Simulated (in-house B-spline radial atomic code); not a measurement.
**Bh⁹⁶⁺: starting-point dependence of G0W0 and RPA**

Question: which mean-field start gives which removal energy for Bh⁹⁶⁺, before and after G0W0?

The numbers are computed with an in-house B-spline radial atomic code, version 1 (RPA, second order, AC-SOSEX and G0W0 (contour deformation) on a scalar-relativistic mean field, all electrons; no spin-orbit coupling, Breit or QED terms, no two-electron picture change), except any that are marked as measured or tabulated.

## (1) The system

* element: bohrium (Z = 107)
* charge: +96
* electrons: 11
* configuration: [Ne] 3s1
* next ion, run as well: [He] 2s2 2p6
* Hamiltonian: scalar-relativistic (spin-free one-electron X2C), finite nucleus
* starts: Hartree-Fock, PBE, TPSS, PBE0

Outer shells as boxes (Hund's rule):

Bh96+
```
[Ne] core
3s [↑ ]
```

## (2) The run with the Hartree-Fock start

Settings, as recorded:

```ini
Z = 107
electrons = 11.0
configuration = [Ne] 3s1
hamiltonian = x2c
method = hf
lmax = 9
rms_radius = 5.973322202599964
spin_polarised = True
box_radius = 1.29
intervals = 58
```

On the command line:

```
python run_gw.py task.json out
```

One command runs all members of the session, one after another, from task.json.

Results of the run (chosen fields of its result record, rounded):

```text
status: converged
energies [hartree]:
  mean_field: -26702.90503
  exx_total: -26702.90503
  exchange: -257.1142846
  rpa: -1.1044053
  rpa_summed: -1.0987837
  direct_second_order: -1.1164366
  second_order_exchange: 0.43126502
  sosex: 0.42766908
rpa_by_multipole [hartree]: [-0.395047, -0.433389, -0.140533, -0.0740224, -0.0278565, -0.0131721, -0.00707488, -0.00416109, -0.00259814, -0.000793711, -0.000135507]
polarisability [bohr^3: independent particles, RPA]: [0.000106967, 0.000102029]
gap [hartree]: 81.80307
levels [hartree]:
  - {"name": "3s up", "occ": 1, "e": -662.0249, "sx": -12.39353, "vxc": -12.39353, "sc": -0.1045866, "z": 0.9995679, "qp": -662.1298, "tail": -0.0003485015}
  - {"name": "2p down", "occ": 1, "e": -1367.207, "sx": -31.27889, "vxc": -31.27889, "sc": 0.1138062, "z": 0.9996021, "qp": -1367.095, "tail": -0.001275399}
  - {"name": "2p up", "occ": 1, "e": -1367.614, "sx": -31.68404, "vxc": -31.68404, "sc": 0.139745, "z": 0.9969714, "qp": -1367.475, "tail": -0.001271937}
  - {"name": "2s down", "occ": 1, "e": -1633.925, "sx": -39.65729, "vxc": -39.65729, "sc": 0.2547724, "z": 0.9991169, "qp": -1633.671, "tail": -0.001127698}
  - {"name": "3s down", "occ": 0, "e": -653.6806, "sx": -4.02294, "vxc": -4.02294, "sc": -0.1357315, "z": 0.9995399, "qp": -653.8167, "tail": -0.0003471385}
ion_energies [hartree]:
  mean_field: -26040.8885
  exx_total: -26040.8885
  exchange: -249.0271964
  rpa: -1.0200344
  rpa_summed: -1.0147017
  direct_second_order: -1.0300919
  second_order_exchange: 0.38562056
  sosex: 0.38294944
```

It took 1.6 s on 1 thread, shared host.

In the record, exx_total is the Hartree-Fock functional on the start's orbitals, rpa_summed the RPA energy up to lmax and rpa the same with the tail beyond it, gap the smallest same-spin excitation energy of the start. For a level, e is the start's value, sx and sc the exchange and correlation self-energies, vxc the start's own term, z the quasi-particle weight, and qp = e + sx − vxc + sc + tail. Deeper levels of weight under 0.85 meet poles of the self-energy and are not shown.

Highest level 3s↑: -18014.61 eV in the start, -18017.47 eV after G0W0, weight 1.00.

The largest part of the RPA energy comes from multipole 1 (39 % of the sum).

## (3) The run with the PBE start

The settings differ from step 2 so:

```diff
@@ -4,3 +4,3 @@
 hamiltonian = x2c
-method = hf
+method = pbe,pbe
 lmax = 9
```

Result record:

```text
status: converged
energies [hartree]:
  mean_field: -26710.69843
  exx_total: -26702.86326
  exchange: -257.1417861
  rpa: -1.1189425
  rpa_summed: -1.1133151
  direct_second_order: -1.1314748
  second_order_exchange: 0.43806816
  sosex: 0.43426318
rpa_by_multipole [hartree]: [-0.401067, -0.439825, -0.141923, -0.0745327, -0.0279715, -0.0132085, -0.00708878, -0.00416719, -0.0026011, -0.000794554, -0.000135589]
polarisability [bohr^3: independent particles, RPA]: [0.000115179, 0.00010947]
gap [hartree]: 75.28509
levels [hartree]:
  - {"name": "3s up", "occ": 1, "e": -659.0905, "sx": -12.45484, "vxc": -9.518534, "sc": -0.1087281, "z": 0.9995189, "qp": -662.1359, "tail": -0.0003504265}
  - {"name": "2p down", "occ": 1, "e": -1357.119, "sx": -31.2757, "vxc": -21.18575, "sc": 0.121371, "z": 0.9995731, "qp": -1367.089, "tail": -0.001277215}
  - {"name": "2p up", "occ": 1, "e": -1357.447, "sx": -31.67879, "vxc": -21.51088, "sc": 0.1088505, "z": 0.9972939, "qp": -1367.508, "tail": -0.001274149}
  - {"name": "2s down", "occ": 1, "e": -1620.297, "sx": -39.67144, "vxc": -26.05508, "sc": 0.2737779, "z": 0.9990144, "qp": -1633.64, "tail": -0.001128555}
  - {"name": "3s down", "occ": 0, "e": -657.7126, "sx": -4.099644, "vxc": -8.148992, "sc": -0.1421994, "z": 0.9994817, "qp": -653.8058, "tail": -0.0003509317}
ion_energies [hartree]:
  mean_field: -26048.04666
  exx_total: -26040.8483
  exchange: -249.0486231
  rpa: -1.0311007
  rpa_summed: -1.0257634
  direct_second_order: -1.0414606
  second_order_exchange: 0.38954702
  sosex: 0.38680013
```

It took 1.6 s on 1 thread, shared host.

G0W0 moves 3s↑ down by 82.9 eV, to -18017.63 eV.

## (4) The run with the TPSS start

The settings differ from step 3 so:

```diff
@@ -4,3 +4,3 @@
 hamiltonian = x2c
-method = pbe,pbe
+method = tpss,tpss
 lmax = 9
```

Result record:

```text
status: converged
energies [hartree]:
  mean_field: -26709.84179
  exx_total: -26702.87772
  exchange: -257.1355277
  rpa: -1.1180154
  rpa_summed: -1.1123936
  direct_second_order: -1.1305263
  second_order_exchange: 0.43767925
  sosex: 0.43388117
rpa_by_multipole [hartree]: [-0.400556, -0.439601, -0.141834, -0.0744812, -0.0279504, -0.0131978, -0.00708275, -0.00416345, -0.00259864, -0.000793817, -0.000135443]
polarisability [bohr^3: independent particles, RPA]: [0.000115107, 0.000109405]
gap [hartree]: 75.34632
levels [hartree]:
  - {"name": "3s up", "occ": 1, "e": -659.0656, "sx": -12.4489, "vxc": -9.487945, "sc": -0.1086328, "z": 0.9995198, "qp": -662.1356, "tail": -0.0003500262}
  - {"name": "2p down", "occ": 1, "e": -1357.412, "sx": -31.27741, "vxc": -21.48235, "sc": 0.1210964, "z": 0.9995743, "qp": -1367.087, "tail": -0.001275926}
  - {"name": "2p up", "occ": 1, "e": -1357.739, "sx": -31.68011, "vxc": -21.80627, "sc": 0.1074252, "z": 0.9970179, "qp": -1367.506, "tail": -0.001272486}
  - {"name": "2s down", "occ": 1, "e": -1620.892, "sx": -39.66968, "vxc": -26.64768, "sc": 0.2730819, "z": 0.9990194, "qp": -1633.642, "tail": -0.001127389}
  - {"name": "3s down", "occ": 0, "e": -657.4722, "sx": -4.090982, "vxc": -7.897417, "sc": -0.1418942, "z": 0.9994837, "qp": -653.808, "tail": -0.0003503974}
ion_energies [hartree]:
  mean_field: -26047.4235
  exx_total: -26040.86257
  exchange: -249.0451329
  rpa: -1.0302528
  rpa_summed: -1.0249207
  direct_second_order: -1.0405948
  second_order_exchange: 0.38919706
  sosex: 0.3864555
```

Run time: 1.5 s. Hardware: 1 thread, shared host.

G0W0 moves 3s↑ down by 83.5 eV, to -18017.63 eV.

## (5) The run with the PBE0 start

The settings differ from step 4 so:

```diff
@@ -4,3 +4,3 @@
 hamiltonian = x2c
-method = tpss,tpss
+method = pbe0
 lmax = 9
```

Result record:

```text
status: converged
energies [hartree]:
  mean_field: -26708.85132
  exx_total: -26702.88162
  exchange: -257.1350164
  rpa: -1.1152373
  rpa_summed: -1.1096113
  direct_second_order: -1.1276392
  second_order_exchange: 0.43631489
  sosex: 0.43256539
rpa_by_multipole [hartree]: [-0.399543, -0.43817, -0.14157, -0.0744045, -0.0279428, -0.0131994, -0.00708533, -0.00416568, -0.00260037, -0.000794345, -0.000135569]
polarisability [bohr^3: independent particles, RPA]: [0.000112993, 0.000107494]
gap [hartree]: 76.91814
levels [hartree]:
  - {"name": "3s up", "occ": 1, "e": -659.8309, "sx": -12.43946, "vxc": -10.24412, "sc": -0.1076531, "z": 0.999532, "qp": -662.1342, "tail": -0.0003499431}
  - {"name": "2p down", "occ": 1, "e": -1359.658, "sx": -31.27651, "vxc": -23.72539, "sc": 0.119413, "z": 0.9995808, "qp": -1367.091, "tail": -0.001276752}
  - {"name": "2p up", "occ": 1, "e": -1360.005, "sx": -31.68013, "vxc": -24.06993, "sc": 0.08832248, "z": 0.9908818, "qp": -1367.528, "tail": -0.001265509}
  - {"name": "2s down", "occ": 1, "e": -1623.721, "sx": -39.66794, "vxc": -29.47159, "sc": 0.2688135, "z": 0.999047, "qp": -1633.649, "tail": -0.001128363}
  - {"name": "3s down", "occ": 0, "e": -656.7096, "sx": -4.080387, "vxc": -7.11942, "sc": -0.1405222, "z": 0.9994973, "qp": -653.8114, "tail": -0.0003499817}
ion_energies [hartree]:
  mean_field: -26046.35413
  exx_total: -26040.86598
  exchange: -249.0433985
  rpa: -1.0283044
  rpa_summed: -1.0229683
  direct_second_order: -1.0385873
  second_order_exchange: 0.38855548
  sosex: 0.3858279
```

Wall time 1.6 s (1 thread, shared host).

The 3s↑ level moves from -17954.91 to -18017.59 eV (weight 1.00).

## (6) Comparison

| start | level | mean field (eV) | G0W0 (eV) | weight | RPA (hartree) | RPA+SOSEX (hartree) | α, direct RPA (bohr³) | time | miss (eV) |
| --- | --- | --- | --- | --- | --- | --- | --- | --- | --- |
| Hartree-Fock | 3s↑ | -18014.61 | -18017.47 | 1.000 | -1.10441 | -0.67674 | 0.0001020 | 1.6 s | +17.5 |
| PBE | 3s↑ | -17934.77 | -18017.63 | 1.000 | -1.11894 | -0.68468 | 0.0001095 | 1.6 s | +17.6 |
| TPSS | 3s↑ | -17934.09 | -18017.63 | 1.000 | -1.11802 | -0.68413 | 0.0001094 | 1.5 s | +17.6 |
| PBE0 | 3s↑ | -17954.91 | -18017.59 | 1.000 | -1.11524 | -0.68267 | 0.0001075 | 1.6 s | +17.6 |

The miss is the G0W0 removal energy (the level with its sign changed) less the tabulated theoretical ionisation energy, 18000 ± 400 eV. Times are single runs on a shared host.

Energy to remove one electron as a difference of total energies (eV), each species on its own start:

| start | mean field | HF functional | RPA | RPA+SOSEX | second order |
| --- | --- | --- | --- | --- | --- |
| Hartree-Fock | 18014.4 | 18014.4 | 18016.7 | 18015.5 | 18015.5 |
| PBE | 18031.7 | 18014.3 | 18016.7 | 18015.4 | 18015.5 |
| TPSS | 18025.3 | 18014.4 | 18016.7 | 18015.4 | 18015.5 |
| PBE0 | 18027.5 | 18014.4 | 18016.7 | 18015.5 | 18015.5 |

## (7) Results

| quantity | value |
| --- | --- |
| highest level, mean field (range over the runs) | -18014.61 to -17934.09 eV |
| highest level, G0W0 (range over the runs) | -18017.63 to -18017.47 eV |
| RPA correlation energy | -1.119 to -1.104 hartree |
| RPA+SOSEX | -0.6847 to -0.6767 hartree |
| tabulated theoretical ionisation energy (3s shell) | 18000 ± 400 eV (NIST Atomic Spectra Database, ionization energies) |
| G0W0 removal energy less that value | +17.5 to +17.6 eV |

The starts spread the highest level over 80.5 eV; after G0W0 0.17 eV remain, 0.21 % of that. Starts without exact exchange bind the level too weakly, through self-interaction, and G0W0 pulls it down by 83 to 84 eV. The RPA energy is largest in size on PBE and smallest on Hartree-Fock, 1.3 % apart; over the runs it loosely follows the gap of the start, as smaller excitation energies give more correlation. All G0W0 removal energies agree with the tabulated theoretical ionisation energy, 18000 ± 400 eV, within its uncertainty. Read as a removal energy, the bare PBE level is off by -65.2 eV (-0.36 %) and the nearest bare level, Hartree-Fock's, by +14.6 eV. As differences of total energies the mean miss over the starts is 25 eV for mean field, 17 eV for RPA, 15 eV for RPA+SOSEX. The reference's uncertainty exceeds the spread between them.
